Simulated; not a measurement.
# TlAgTe2: how the settings move a single-point run

Question: which choices in the input matter for TlAgTe2? The cell is built on a prototype (ordering on zincblende) and needn't be the phase found in nature.

Method: reference: DFT, PBE, plane waves, PAW.

2 further runs of the same task are left out: 2 that didn't finish.

## 1. Starting point

Symmetry: P-4m2, No. 115, tetragonal system. The conventional cell has a = 4.666 Å, b = 4.666 Å, c = 6.490 Å, α = 90.00°, β = 90.00°, γ = 90.00°. Ag (site symmetry -4m2) has 4 Te at 2.78 Å as nearest neighbours. Te (site symmetry 2mm) has 2 Ag at 2.78 Å and 2 Tl at 2.91 Å as nearest neighbours. Tl (site symmetry -4m2) has 4 Te at 2.91 Å as nearest neighbours.

Coordinates:

```cif
data_structure
_symmetry_space_group_name_H-M 'P 1'
_symmetry_Int_Tables_number 1
_cell_length_a 4.6658
_cell_length_b 4.6658
_cell_length_c 6.4901
_cell_angle_alpha 90.000
_cell_angle_beta 90.000
_cell_angle_gamma 90.000
_cell_volume 141.28
loop_
_atom_site_label
_atom_site_type_symbol
_atom_site_fract_x
_atom_site_fract_y
_atom_site_fract_z
_atom_site_occupancy
Ag1 Ag 0.00000 0.00000 0.00000 1
Te1 Te 0.00000 0.50000 0.23164 1
Tl1 Tl 0.50000 0.50000 0.50000 1
Te2 Te 0.50000 0.00000 0.76836 1
```

## 2. Reference

The input, input.yaml:

```yaml
crystal:
  lattice:
    - [4.6657546064, 0.0, 0.0]
    - [0.0, 4.6657546064, 0.0]
    - [0.0, 0.0, 6.4900778924]
  atoms:
    - { symbol: Ag, position: [0.0, 0.0, 0.0] }
    - { symbol: Te, position: [0.0, 0.5, 0.2316360463] }
    - { symbol: Tl, position: [0.5, 0.5, 0.5] }
    - { symbol: Te, position: [0.5, 0.0, 0.7683639537] }
kpoints:
  mp_grid: { grid: [4, 4, 4] }
hamiltonian:
  xc: pbe
scf:
  occupations: { method: fermi_dirac, width: 0.02 }
  n_extra_bands: 5
output:
  forces: true
  stress: true
  eigenvalues: true
```

Started as:

```
$ dft run input.yaml --threads 4 --pin off --max-ram 3686MiB --backend cpu --events-out ev --progress --plain --runs-dir out
```

## 3. The same system, input altered

Changes to input.yaml since step 2:

```diff
@@ -17,2 +17,3 @@
   n_extra_bands: 5
+  max_iter: 97
 output:
@@ -21 +22,4 @@
   eigenvalues: true
+magnetization:
+  spin_polarized: true
+  initial_magnetization: 0.5
```

## 5. Variant: mixing.ndim 1

Changes to input.yaml since step 2:

```diff
@@ -17,2 +17,4 @@
   n_extra_bands: 5
+  mixing: { ndim: 1 }
+  max_iter: 55
 output:
```

## 6. Changed: dr2_threshold 1.0e-12

Changes to input.yaml since step 2:

```diff
@@ -17,2 +17,4 @@
   n_extra_bands: 5
+  convergence: { dr2_threshold: 1.0e-12 }
+  max_iter: 78
 output:
```

## 7. Changing settings: ecutwfc 300

Changes to input.yaml since step 2:

```diff
@@ -21 +21,3 @@
   eigenvalues: true
+basis:
+  ecutwfc: 300
```

## 8. Variant: ecutwfc 350

Changes to input.yaml since step 2:

```diff
@@ -21 +21,3 @@
   eigenvalues: true
+basis:
+  ecutwfc: 350
```

## 9. The same system, input altered

Changes to input.yaml since step 2:

```diff
@@ -17,2 +17,3 @@
   n_extra_bands: 5
+  max_iter: 80
 output:
@@ -21 +22,4 @@
   eigenvalues: true
+magnetization:
+  spin_polarized: true
+  initial_magnetization: 6.0
```

(Steps that only read results are left out.)

**Question.** What will these runs give? Wanted: for each run, ending; energy change; pressure; gap; force.

As calculated:

| run | ending | energy change | pressure (GPa) | gap (eV) | force (eV/Å) | cycles | time |
| --- | --- | --- | --- | --- | --- | --- | --- |
| reference | converged | 0 | 1.2 | 0.00 | 0.12 | 7 | 3.7 s |
| 1: spin_polarized true, initial_magnetization 0.5 | converged | 0.0 meV/atom | 1.2 | 0.00 | 0.12 | 15 | 12 s |
| 2: mixing.ndim 1 | converged | 0.0 meV/atom | 1.2 | 0.00 | 0.12 | 21 | 6.4 s |
| 3: dr2_threshold 1.0e-12 | converged | 0.0 meV/atom | 1.2 | 0.00 | 0.12 | 12 | 5 s |
| 4: ecutwfc 300 | converged | +73.4 meV/atom | 1.3 | 0.00 | 0.12 | 7 | 2.6 s |
| 5: ecutwfc 350 | converged | +2.9 meV/atom | 1.2 | 0.00 | 0.12 | 7 | 2.8 s |
| 6: spin_polarized true, initial_magnetization 6.0 | converged | 0.0 meV/atom | 1.2 | 0.00 | 0.12 | 14 | 11 s |

Residual by cycle in the longest SCF loop of each run; runs are numbered as in the table. The quantity is the density residual dr2, in eV.

| cycle | reference | run 1 | run 2 | run 3 | run 4 | run 5 | run 6 |
| --- | --- | --- | --- | --- | --- | --- | --- |
| 1 | 0.00481 | 1.51 | 0.00481 | 0.00481 | 0.00821 | 0.00483 | 9.13 |
| 3 | 2.4e-4 | 0.187 | 3.8e-4 | 2.4e-4 | 1.7e-4 | 2.8e-4 | 0.305 |
| 5 | 3.6e-6 | 0.00306 | 7.5e-5 | 3.6e-6 | 9.1e-6 | 4.1e-6 | 0.00883 |
| 6 | 4.8e-7 | 0.00144 | 3.8e-5 | 4.8e-7 | 9.7e-7 | 6.0e-7 | 0.00307 |
| 8 | - | 3.2e-5 | 1.1e-5 | 2.7e-9 | - | - | 2.7e-4 |
| 10 | - | 1.5e-6 | 3.6e-6 | 2.1e-11 | - | - | 5.6e-5 |
| 12 | - | 2.6e-7 | 1.2e-6 | 2.9e-13 | - | - | 1.5e-7 |
| 14 | - | 6.4e-10 | 4.2e-7 | - | - | - | 6.8e-10 |
| 16 | - | - | 1.5e-7 | - | - | - | - |
| 17 | - | - | 8.8e-8 | - | - | - | - |
| 19 | - | - | 3.2e-8 | - | - | - | - |
| 21 | - | - | 1.1e-8 | - | - | - | - |

What this shows: Of the converged runs whose energies compare with the reference's, «ecutwfc 300» moves the energy most (+73.4 meV/atom). Runs 4 and 5 ran under the cutoff that the potentials recommend, as the log warns, so basis error is mixed into their values. Of the variants the dearest is «spin_polarized true, initial_magnetization 0.5» (12 s), the cheapest «ecutwfc 300» (2.6 s), on a shared host.

Timing: 7 timed runs behind this (inputs of 4 atoms) took 2.6 to 12 s of wall time each (median 5 s), on 4 threads of Arm Neoverse N1. For example: PBE single point, 3.7 s. The machines were shared, and the program was a development build.
